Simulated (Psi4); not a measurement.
**HF/aug-cc-pVTZ (sweep point 2) run of CuCl (cuprous chloride)**

Aim: the vertical electron affinity of CuCl (cuprous chloride) at HF/aug-cc-pVTZ (sweep point 2), from 2 runs. 

Program for the calculation: Psi4 1.11.

2 further runs of the same task are left out: 2 that didn't finish.

## 1. The structure to begin with

The species is CuCl (2 atoms), meant as a singlet with charge 0. SMILES: `[Cl][Cu]`. The shape is that of a PBE0-D4/def2-TZVP optimisation.

Bond lengths: Cl1–Cu2 2.076 Å.

## 2. A single-point energy at HF/aug-cc-pVTZ (sweep point 2)

The input, calc.inp:

```
memory 1600 mb

molecule {
  Cl     0.898300    -0.345200     0.446400
  Cu    -0.868800     0.285000    -0.442400
  units angstrom
  symmetry c1
}

set basis aug-cc-pVTZ
set reference rhf
set puream true
set scf_type pk

result, w = energy('hf', return_wfn=True)
print_variables()
```

On the command line:

```sh
$ psi4 calc.inp calc.out -n 1
```

calc.out:

```text
Psi4 1.11 release

   => Loading Basis Set <=

    Name: AUG-CC-PVTZ
    Role: ORBITAL
    Keyword: BASIS

         ---------------------------------------------------------
                                   SCF
                              RHF Reference
                        1 Threads,   1525 MiB Core
         ---------------------------------------------------------

  ==> Geometry <==

    Molecular point group: c1
    Full point group: C_inf_v

    Geometry (in Angstrom), charge = 0, multiplicity = 1:

       Center              X                  Y                   Z               Mass
    ------------   -----------------  -----------------  -----------------  -----------------
         CL          -0.000000000000     0.000000000000     1.334460353147    34.968852682000
         CU           0.000000000000    -0.000000000000    -0.741535766791    62.929597720000

  Running in c1 symmetry.

  Rotational constants: A = ************  B =      0.17401  C =      0.17401 [cm^-1]
  Rotational constants: A = ************  B =   5216.79298  C =   5216.79298 [MHz]
  Nuclear repulsion =  125.667077291083629

  Charge       = 0
  Multiplicity = 1
  Electrons    = 46
  Nalpha       = 23
  Nbeta        = 23

  ==> Algorithm <==

  SCF Algorithm Type is PK.
  DIIS enabled.
  MOM disabled.
  Fractional occupation disabled.
  Guess Type is SAD.
  Energy threshold   = 1.00e-06
  Density threshold  = 1.00e-06
  Integral threshold = 1.00e-12

  ==> Primary Basis <==

  Basis Set: AUG-CC-PVTZ
    Blend: AUG-CC-PVTZ
    Number of shells: 41
    Number of basis functions: 143
    Number of Cartesian functions: 178
    Spherical Harmonics?: true
    Max angular momentum: 4

  ==> Integral Setup <==

  Using in-core PK algorithm.
   Calculation information:
      Number of atoms:                   2
      Number of AO shells:              41
      Number of primitives:            285
      Number of atomic orbitals:       178
      Number of basis functions:       143

      Integral cutoff                 1.00e-12
      Number of threads:                 1

  Performing in-core PK
  Using 106017912 doubles for integral storage.
  We computed 371050 shell quartets total.
  Whereas there are 371091 unique shell quartets.

  ==> DiskJK: Disk-Based J/K Matrices <==

    J tasked:                  Yes
    K tasked:                  Yes
    wK tasked:                  No
    Memory [MiB]:             1144
    Schwarz Cutoff:          1E-12

  Minimum eigenvalue in the overlap matrix is 2.3639394227E-04.
  Reciprocal condition number of the overlap matrix is 4.2911357114E-05.
    Using symmetric orthogonalization.

  ==> Pre-Iterations <==

  SCF Guess: Superposition of Atomic Densities via on-the-fly atomic UHF (no occupation information).

   -------------------------
    Irrep   Nso     Nmo
   -------------------------
     A        143     143
   -------------------------
    Total     143     143
   -------------------------

  ==> Iterations <==

                        Total Energy        Delta E     RMS |[F,P]|

   @RHF iter SAD: -2095.10199580127210   -2.09510e+03   0.00000e+00
   @RHF iter   1: -2096.04191826550141   -9.39922e-01   2.83653e-02 DIIS/ADIIS
   @RHF iter   2: -2055.74606755647528    4.02959e+01   5.35851e-02 DIIS/ADIIS
   @RHF iter   3: -2098.26932610828135   -4.25233e+01   5.26602e-03 DIIS/ADIIS
   @RHF iter   4: -2098.53185992166118   -2.62534e-01   1.24515e-03 DIIS/ADIIS
   @RHF iter   5: -2098.54197108750441   -1.01112e-02   5.50063e-04 DIIS/ADIIS
   @RHF iter   6: -2098.54352157671565   -1.55049e-03   9.57617e-05 DIIS
   @RHF iter   7: -2098.54379308807938   -2.71511e-04   7.89988e-05 DIIS
   @RHF iter   8: -2098.54384628674779   -5.31987e-05   1.89022e-05 DIIS
   @RHF iter   9: -2098.54385356773355   -7.28099e-06   5.99738e-06 DIIS
   @RHF iter  10: -2098.54385381249358   -2.44760e-07   2.02111e-06 DIIS
   @RHF iter  11: -2098.54385385643445   -4.39409e-08   4.39895e-07 DIIS
  Energy and wave function converged.

  ==> Post-Iterations <==

    Orbital Energies [Eh]
    ---------------------

    Doubly Occupied:

       1A   -328.840196     2A   -104.753648     3A    -40.867211
       4A    -35.667212     5A    -35.667212     6A    -35.664582
       7A    -10.478874     8A     -7.945361     9A     -7.944517
      10A     -7.944517    11A     -5.061081    12A     -3.376778
      13A     -3.373354    14A     -3.373354    15A     -0.999005
      16A     -0.550584    17A     -0.550584    18A     -0.548995
      19A     -0.540632    20A     -0.540632    21A     -0.408522
      22A     -0.389517    23A     -0.389517

    Virtual:

      24A     -0.017714    25A      0.026863    26A      0.026863
      27A      0.037634    28A      0.045725    29A      0.099419
      30A      0.099419    31A      0.132785    32A      0.149910
      33A      0.160853    34A      0.160853    35A      0.188650
      36A      0.188650    37A      0.210822    38A      0.241983
      39A      0.241983    40A      0.253104    41A      0.321872
      42A      0.321872    43A      0.340256    44A      0.422223
      45A      0.422223    46A      0.460896    47A      0.517734
      48A      0.517734    49A      0.528679    50A      0.713479
      51A      0.713479    52A      0.730023    53A      0.730023
      54A      0.793286    55A      0.793286    56A      0.806385
      57A      0.881352    58A      0.987744    59A      0.992233
      60A      1.012128    61A      1.012128    62A      1.056037
      63A      1.056037    64A      1.185127    65A      1.185127
      66A      1.237120    67A      1.237120    68A      1.241524
      69A      1.241524    70A      1.309063    71A      1.402224
      72A      1.470909    73A      1.470909    74A      1.657446
      75A      1.657446    76A      1.818471    77A      1.818471
      78A      1.924176    79A      2.101179    80A      2.101179
      81A      2.237164    82A      2.497661    83A      2.497661
      84A      2.524482    85A      2.524482    86A      2.545873
      87A      2.611254    88A      2.611254    89A      2.725153
      90A      2.725153    91A      2.827742    92A      2.869919
      93A      2.869919    94A      3.132313    95A      3.132313
      96A      3.164868    97A      3.164868    98A      3.222959
      99A      3.260983   100A      3.260983   101A      3.661990
     102A      4.422254   103A      4.783294   104A      4.783294
     105A      4.816963   106A      4.816963   107A      4.840798
     108A      4.840798   109A      5.014186   110A      5.014186
     111A      5.021473   112A      5.458552   113A      6.391913
     114A      6.514932   115A      6.514932   116A      6.515865
     117A      6.515865   118A      6.526229   119A      6.526229
     120A      6.592623   121A      6.592623   122A      6.775479
     123A      8.705385   124A      8.705385   125A      8.770974
     126A      8.770974   127A      9.247652   128A     14.908307
     129A     14.908307   130A     14.937976   131A     14.937976
     132A     15.030172   133A     15.030172   134A     15.086872
     135A     17.358418   136A     17.358418   137A     17.359352
     138A     17.359352   139A     17.366179   140A     17.366179
     141A     17.396481   142A     17.396481   143A     17.450354

    Final Occupation by Irrep:
              A
    DOCC [    23 ]
    NA   [    23 ]
    NB   [    23 ]

  @RHF Final Energy: -2098.54385385643445

   => Energetics <=

    Nuclear Repulsion Energy =            125.6670772910836291
    One-Electron Energy =               -3176.6706544826979552
    Two-Electron Energy =                 952.4597233351795467
    Total Energy =                      -2098.5438538564344526

Computation Completed

Properties will be evaluated at   0.000000,   0.000000,   0.000000 [a0]

Properties computed using the SCF density matrix

 Multipole Moments:

 ------------------------------------------------------------------------------------
     Multipole            Electronic (a.u.)      Nuclear  (a.u.)        Total (a.u.)
 ------------------------------------------------------------------------------------

 L = 1.  Multiply by 2.5417464519 to convert [e a0] to [Debye]
 Dipole X            :         -0.0000000           -0.0000000           -0.0000000
 Dipole Y            :         -0.0000000            0.0000000           -0.0000000
 Dipole Z            :         -4.7615506            2.2323122           -2.5292384
 Magnitude           :                                                    2.5292384

 ------------------------------------------------------------------------------------

	total time  =        148 seconds =       2.47 minutes

  Variable Map:
  ----------------------------------------------------------------------------
  "CURRENT ENERGY"           =>   -2098.543853856434
  "CURRENT REFERENCE ENERGY" =>   -2098.543853856434
  "DD SOLVATION ENERGY"      =>       0.000000000000
  "HF KINETIC ENERGY"        =>    2098.597105915706
  "HF POTENTIAL ENERGY"      =>   -4197.140959772140
  "HF TOTAL ENERGY"          =>   -2098.543853856434
  "HF VIRIAL RATIO"          =>       1.999974624925
  "NUCLEAR REPULSION ENERGY" =>     125.667077291084
  "ONE-ELECTRON ENERGY"      =>   -3176.670654482698
  "PCM POLARIZATION ENERGY"  =>       0.000000000000
  "PE ENERGY"                =>       0.000000000000
  "SCF ITERATION ENERGY"     =>   -2098.543853856434
  "SCF ITERATIONS"           =>      11.000000000000
  "SCF TOTAL ENERGY"         =>   -2098.543853856434
  "TWO-ELECTRON ENERGY"      =>     952.459723335180

  Array Variable Map:
  ----------------------------------------------------------------------------
  "CURRENT DIPOLE"           =>      -0.000000000009 ... -2.529238375154 1 by 3
  "SCF DIPOLE"               =>      -0.000000000009 ... -2.529238375154 1 by 3
  "SCF TOTAL ENERGIES"       =>   -2095.101995801272 ... -2098.543853856434 1 by 12

    Psi4 run time: 0:02:28.06
```

Wall time 2.5 min (1 thread of AMD EPYC 7R43 (Zen 3), shared host); peak memory 2 GiB.

(Part 1 of 2 ends here.)
